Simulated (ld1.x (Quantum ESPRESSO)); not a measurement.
# A PAW potential for tin, from input to tests

Task: generate the file, and judge it by its errors in other configurations, its logarithmic derivatives, its ghosts and its cutoff.

The numbers are computed with ld1.x (Quantum ESPRESSO) 7.5 (PBE, scalar-relativistic, spin-unpolarised reference atom).

## (1) The design

The settings as typed:

```json
{"element": "tin (Sn, Z = 50)", "type": "PAW", "frozen core": "[Ar] 3d10", "valence charge": "22", "reference configuration": "4s2 4p6 4d10 5s2 5p2", "partial waves": "4s (bound): rcut 1.05, rcutus 1.15 bohr; 5s (bound): rcut 1.05, rcutus 1.15 bohr; 4p (bound): rcut 1.35, rcutus 1.70 bohr; 5p (bound): rcut 1.35, rcutus 1.70 bohr; 4d (bound): rcut 1.00, rcutus 1.20 bohr; 4d channel at 1.3 Ry: rcut 1.00, rcutus 1.20 bohr", "local potential": "all-electron potential smoothed inside 0.95 bohr (lloc = -1)", "core correction": "Bessel-smoothed model core, default radius (core density twice the valence density)", "augmentation charge": "PSQ, radius 1.10 bohr"}
```

The outer shells as boxes (Hund's rule for the drawing; the calculation is spin-unpolarised):

```
[Ar] core
3d [↑↓][↑↓][↑↓][↑↓][↑↓]
4s [↑↓]
4p [↑↓][↑↓][↑↓]
4d [↑↓][↑↓][↑↓][↑↓][↑↓]
5s [↑↓]
5p [↑ ][↑ ][  ]
```

An earlier all-electron run gives the scale for the radii.

All-electron outer shells of the reference configuration (PBE, scalar-relativistic, ld1.x):

| shell | level (eV) | outermost node (bohr) | outermost maximum (bohr) |
| --- | --- | --- | --- |
| 3p | -698.81 | 0.14 | 0.30 |
| 3d | -473.43 | – | 0.25 |
| 4s | -133.93 | 0.40 | 0.74 |
| 4p | -89.70 | 0.41 | 0.79 |
| 4d | -25.84 | 0.39 | 0.88 |
| 5s | -10.55 | 0.98 | 2.01 |
| 5p | -3.69 | 1.09 | 2.55 |

## (2) Generation

Sn.in

```
 &input
   title='Sn', zed=50., rel=1, dft='PBE', iswitch=3,
   config='[Kr] 4d10 5s2 5p2',
   nld=3, rlderiv=1.85, eminld=-12.0, emaxld=5.0, deld=0.04
 /
 &inputp
   pseudotype=3, lpaw=.true., tm=.true., lloc=-1, rcloc=0.95,
   nlcc=.true., new_core_ps=.true.,
   which_augfun='PSQ', rmatch_augfun=1.10,
   file_pseudopw='Sn.UPF', file_wfcaegen='ae.wfc', file_wfcncgen='nc.wfc', file_beta='beta', file_chi='chi', file_wfcusgen='us.wfc'
 /
6
4S  1  0   2.00   0.00  1.05  1.15  0.0
5S  2  0   2.00   0.00  1.05  1.15  0.0
4P  2  1   6.00   0.00  1.35  1.70  0.0
5P  3  1   2.00   0.00  1.35  1.70  0.0
4D  3  2  10.00   0.00  1.00  1.20  0.0
4D  3  2   0.00   1.30  1.00  1.20  0.0
 &test
   configts(1)='4s2 4p6 4d10 5s2 5p2'
 /
```

On the command line:

```sh
$ ld1.x < Sn.in > Sn.out
```

What the program wrote to Sn.out (without the banner and most projector matrices):

```text
     Program LD1 v.7.5
     --------------------------- All-electron run ----------------------------

     Sn
     scalar relativistic calculation

     atomic number is 50.00
     dft =PBE   lsd =0 sic =0 latt =0  beta=0.20 tr2=1.0E-14
     Exchange-correlation= PBE
                           (   1   4   3   4   0   0   0)
     mesh =1243 r(mesh) = 100.78374 a.u. xmin = -7.00 dx = 0.01250
     1 Ry =  13.60569312 eV, c = 137.03599908

     n l     nl                  e(Ry)          e(Ha)          e(eV)
     1 0     1S 1( 2.00)     -2132.5094     -1066.2547    -29014.2686
     2 0     2S 1( 2.00)      -321.9321      -160.9660     -4380.1088
     2 1     2P 1( 6.00)      -288.9932      -144.4966     -3931.9523
     3 0     3S 1( 2.00)       -62.1247       -31.0624      -845.2497
     3 1     3P 1( 6.00)       -51.3616       -25.6808      -698.8107
     4 0     4S 1( 2.00)        -9.8437        -4.9218      -133.9301
     4 1     4P 1( 6.00)        -6.5928        -3.2964       -89.7001
     3 2     3D 1(10.00)       -34.7961       -17.3980      -473.4246
     4 2     4D 1(10.00)        -1.8991        -0.9496       -25.8391
     5 0     5S 1( 2.00)        -0.7753        -0.3877       -10.5488
     5 1     5P 1( 2.00)        -0.2715        -0.1358        -3.6941

     final scf error:  8.2E-15 reached in  31 iterations

     Etot =  -12354.410875 Ry,   -6177.205437 Ha, -168090.323077 eV

     Ekin =   12899.149735 Ry,    6449.574868 Ha,  175501.872843 eV
     Encl =  -29875.374000 Ry,  -14937.687000 Ha, -406475.170578 eV
     Eh   =    4951.344976 Ry,    2475.672488 Ha,   67366.480290 eV
     Exc  =    -329.531586 Ry,    -164.765793 Ha,   -4483.505633 eV

     normalization and overlap integrals

     s(1S/1S) =  1.000000  <r> =   0.0291  <r2> =    0.0011  r(max) =   0.0188
     s(2S/2S) =  1.000000  <r> =   0.1255  <r2> =    0.0186  r(max) =   0.1054
     s(2P/2P) =  1.000000  <r> =   0.1096  <r2> =    0.0147  r(max) =   0.0853
     s(3S/3S) =  1.000000  <r> =   0.3393  <r2> =    0.1317  r(max) =   0.3090
     s(3P/3P) =  1.000000  <r> =   0.3377  <r2> =    0.1323  r(max) =   0.3013
     s(4S/4S) =  1.000000  <r> =   0.8186  <r2> =    0.7582  r(max) =   0.7412
     s(4P/4P) =  1.000000  <r> =   0.8859  <r2> =    0.8969  r(max) =   0.7890
     s(3D/3D) =  1.000000  <r> =   0.3146  <r2> =    0.1175  r(max) =   0.2498
     s(4D/4D) =  1.000000  <r> =   1.0991  <r2> =    1.4383  r(max) =   0.8829
     s(5S/5S) =  1.000000  <r> =   2.3966  <r2> =    6.5684  r(max) =   2.0147
     s(5P/5P) =  1.000000  <r> =   3.2510  <r2> =   12.4120  r(max) =   2.5548

     ------------------------ End of All-electron run ------------------------

     --------------------- Generating PAW atomic setup --------------------

      Generating local potential from pseudized AE potential:
      Matching radius rcloc =   0.9500

      Local pseudo, rcloc= 0.940 Estimated cut-off energy=    28.19 Ry

      Computing core charge for nlcc:

       r > 0.53 : true rho core
      Core charge pseudized with two Bessel functions
      Integrated core pseudo-charge :  18.21
      Wfc-us  4S rcutus= 1.148  Estimated cut-off energy=    40.31 Ry
      Wfc-us  5S rcutus= 1.148  Estimated cut-off energy=    76.75 Ry
      Wfc-us  4P rcutus= 1.713  Estimated cut-off energy=    30.27 Ry
      Wfc-us  5P rcutus= 1.713  Estimated cut-off energy=    22.99 Ry
      Wfc-us  4D rcutus= 1.207  Estimated cut-off energy=    79.22 Ry
      Wfc-us  4D rcutus= 1.207  Estimated cut-off energy=    95.44 Ry

     Required augmentation: PSQ   radius:    1.100000

     Q pseudized with Bessel functions
     Expected ecutrho=     348.1540 due to l1=  2   l2=  2

     Estimated PAW energy = -713.792794 Ryd

     The PAW screened D coefficients
    38.02894    12.90020     0.00000     0.00000     0.00000     0.00000
    12.90020     4.46114     0.00000     0.00000     0.00000     0.00000
     0.00000     0.00000    -1.66702    -0.66040     0.00000     0.00000
     0.00000     0.00000    -0.66040     0.11418     0.00000     0.00000
     0.00000     0.00000     0.00000     0.00000     1.06120     0.81715
     0.00000     0.00000     0.00000     0.00000     0.81715     0.65367

     The PAW descreened D coefficients (US)
     3.46193     0.26159     0.00000     0.00000     0.00000     0.00000
     0.26159     0.16060     0.00000     0.00000     0.00000     0.00000
     0.00000     0.00000     7.84813     2.57854     0.00000     0.00000
     0.00000     0.00000     2.57854     1.56951     0.00000     0.00000
     0.00000     0.00000     0.00000     0.00000     3.20644     2.29927
     0.00000     0.00000     0.00000     0.00000     2.29927     1.74350

     ------------------- End of pseudopotential generation -------------------

     [... the all-electron block is printed once more ...]


     Computing logarithmic derivative in   1.85753
     Computing logarithmic derivative in   1.85753
     Computing the partial wave expansion
     R is outside the sphere for l=    0 j= 0.00
     R is outside the sphere for l=    0 j= 0.00
     R is outside the sphere for l=    1 j= 0.00
     R is outside the sphere for l=    1 j= 0.00
     R is outside the sphere for l=    2 j= 0.00
     R is outside the sphere for l=    2 j= 0.00

     ---------------------- Testing the pseudopotential ----------------------

     Sn
     scalar relativistic calculation

     atomic number is 50.00   valence charge is 22.00
     dft = SLA  PW   PBX  PBC   lsd =0 sic =0 latt =0  beta=0.20 tr2=1.0E-14
     mesh =1243 r(mesh) = 100.78374 xmin = -7.00 dx = 0.01250

     n l     nl             e AE (Ry)        e PS (Ry)    De AE-PS (Ry)
     1 0     4S   1( 2.00)       -9.84368       -9.84350       -0.00018
     2 1     4P   1( 6.00)       -6.59284       -6.59269       -0.00015
     3 2     4D   1(10.00)       -1.89914       -1.89904       -0.00010
     2 0     5S   1( 2.00)       -0.77532       -0.77528       -0.00004
     3 1     5P   1( 2.00)       -0.27151       -0.27149       -0.00002

     eps = 7.8E-15  iter =  9

     Etot =  -12354.410875 Ry,   -6177.205437 Ha, -168090.323077 eV
     Etotps =  -713.792908 Ry,    -356.896454 Ha,   -9711.647263 eV

     Ekin =     559.428941 Ry,     279.714470 Ha,    7611.418491 eV
     Encl =   -1303.948376 Ry,    -651.974188 Ha,  -17741.121454 eV
     Ehrt =     360.259484 Ry,     180.129742 Ha,    4901.579983 eV
     Ecxc =    -329.532957 Ry,    -164.766478 Ha,   -4483.524283 eV
     (Ecc =     -98.307451 Ry,     -49.153726 Ha,   -1337.541017 eV)

     ---------------------- End of pseudopotential test ----------------------
```

Wall time 2.2 s (1 thread of Neoverse-V1, shared host). This counts the later configuration tests of the new file too.

All-electron and pseudo partial waves u(r) = r·R(r), from the program's wave files:

| r (bohr) | 4d AE | 4d PS |
| --- | --- | --- |
| 0.085 | -0.2292 | 0.0043 |
| 0.170 | -0.5205 | 0.0327 |
| 0.255 | -0.4772 | 0.1027 |
| 0.340 | -0.1982 | 0.2200 |
| 0.425 | 0.1525 | 0.3773 |
| 0.510 | 0.4738 | 0.5559 |
| 0.595 | 0.7234 | 0.7313 |
| 0.680 | 0.8933 | 0.8792 |
| 0.765 | 0.9910 | 0.9821 |
| 0.850 | 1.0315 | 1.0332 |
| 0.935 | 1.0296 | 1.0363 |
| 1.020 | 0.9989 | 1.0040 |
| 1.105 | 0.9498 | 0.9512 |
| 1.190 | 0.8900 | 0.8900 |
| 1.275 | 0.8248 | 0.8248 |
| 1.360 | 0.7582 | 0.7582 |
| 1.445 | 0.6925 | 0.6925 |
| 1.530 | 0.6295 | 0.6295 |
| 1.615 | 0.5700 | 0.5700 |
| 1.700 | 0.5146 | 0.5146 |
| 1.785 | 0.4635 | 0.4635 |
| 1.870 | 0.4166 | 0.4166 |
| 1.955 | 0.3739 | 0.3739 |
| 2.040 | 0.3352 | 0.3352 |
| 2.125 | 0.3002 | 0.3002 |
| 2.210 | 0.2686 | 0.2686 |

(Part 1 of 2 ends here.)
